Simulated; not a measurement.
GdO:

```
Gd O
1.0
     3.11330    0.00000    0.00000
    -1.55665    2.69620    0.00000
     0.00000    0.00000    3.03843
Gd O
1 1
Cartesian
  0.0000 0.0000 0.0000
  1.5566 0.8987 1.5192
```

The cell comes from a database or a generator and needn't be the stable form of this composition.

| Quantity | Value |
| --- | --- |
| Program | unnamed code |
| Task | relaxation of cell and atoms |
| Functional | B3LYP |
| Potentials or basis | built-in PAW |
| Cutoff | 420 eV (not typed: the program's choice for these potentials) |
| k mesh | 5 × 5 × 5 |
| Occupations | fermi-dirac, width 0.05 eV |
| Spin | collinear spin, ferromagnetic start |
| Starting moments | [7.0, 0.0] μB |

At the start: volume 12.75 Å³/atom.

Question: How do energy, volume and symmetry change on relaxing?

Answer: It ends after 9 steps and the volume is 15.63 Å³/atom (+22.5 %); space group P-6m2 (No. 187, to 0.05 Å); moment 7.79 μB per cell.

The path:
```csv
step,energy change (eV),largest force (eV/Å),volume (Å³)
1,0.0000,0.0000,25.50
2,-0.5999,0.0000,29.11
3,-0.6417,0.0000,30.56
4,-0.6420,0.0000,30.75
5,-0.6420,0.0000,30.75
6,-0.6867,0.0000,30.75
7,-0.6888,0.0000,31.19
8,-0.6887,0.0000,31.25
9,-0.6901,0.0000,31.25
```

Final structure:
```
CELL_PARAMETERS angstrom
3.34783 0.00000 0.00000
-1.67392 2.89931 0.00000
0.00000 0.00000 3.21984
ATOMIC_POSITIONS crystal
Gd 0.00000 0.00000 0.00000
O 0.66667 0.33333 0.50000
```

Caveat: the k mesh is coarse (spacing up to 0.47 Å⁻¹), so the values aren't converged, least of all with exact exchange; the magnetic or orbital state may not be the lowest; the electronic state changed during the relaxation; the volume moved by over 15 %; the plane-wave basis is chosen anew once the cell has moved, so the energies of steps on either side of that aren't comparable; the pressure holds a Pulay correction of +0.4 GPa for the finite cutoff; a cell with one magnetic atom can't hold antiferromagnetic order, which such compounds often take; the PAW data sets come from PBE, with cores solved anew for the run's functional, which leaves a small shift of forces and pressure.

Cost: a run of the B3LYP cell relaxation behind this (2 atoms in its input) took 5.1 min of wall time on 2 threads of Arm Neoverse V1, with a peak memory of 0.8 GiB. The command was `dft run input.yaml --threads 2 --pin off --max-ram 5632MiB --backend cpu --events-out ev --progress --plain --runs-dir out`. The host was shared, and the program was a development build.
